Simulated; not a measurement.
Working through an active-space calculation of BrCu

Computed with an electronic-structure code through its Python package.

The script reads `brcu.xyz`:
```text
2

Cu    1.20660   -0.45310    0.60270
Br   -1.17710    0.39290   -0.59860
```

Run as a notebook:

**Cell 1**
```python
import dft as az
```

**Cell 2**
```python
brcu = az.Crystal.molecule_from_extxyz("brcu.xyz")
```

**Cell 3**
```python
calc = (
    brcu.calculation()
    .basis(gaussian="def2-SVP")
    .correlation(active_electrons=4, active_orbitals=4)
)
for method in [None, "sc_nevpt2"]:
    rep = (calc if method is None else calc.correlation(method)).run(threads=1).report
    space = rep["configurations"]
    state = space["states"][0]
    print(method or "casscf", f"total {rep['free_energy_ev'] / 27.211386246:.6f} Ha, active-space state {state['energy']['hartree']:.6f} Ha, mean field {rep['reference_energy_ev'] / 27.211386246:.6f} Ha")
    print("  determinants", state["n_determinants"], " natural occupations", [round(n, 3) for n in space["natural_occupations"]])
```
Output:
```text
casscf total -4210.860868 Ha, active-space state -4210.860868 Ha, mean field -4210.837450 Ha
  determinants 36  natural occupations [1.988, 1.988, 0.012, 0.012]
Warning: the results are in doubt because another end's mean lies 0.163 eV lower, and its corrected mean 0.168 eV higher
RunWarning: the results are in doubt because another end's mean lies 0.163 eV lower, and its corrected mean 0.168 eV higher
sc_nevpt2 total -4211.431985 Ha, active-space state -4210.854888 Ha, mean field -4210.837450 Ha
  determinants 36  natural occupations [1.994, 1.971, 0.029, 0.006]
```

What to keep in mind:
- Total energies depend on the basis set; only differences at equal settings carry meaning.
- Warnings are shown shortened and without file and line.
- The geometry is a force-field or estimated start, not a minimum of this method, and the basis set is short of its limit. The active space starts as a window about the frontier orbitals and is then optimised, not chosen by chemistry.
- Finished in 17 s on 1 thread of Intel(R) Xeon(R) 6975P-C (Granite Rapids), with other jobs on the host, peak memory 0.24 GiB.

(Lines on the test bed's own set-up are left out of the output.)
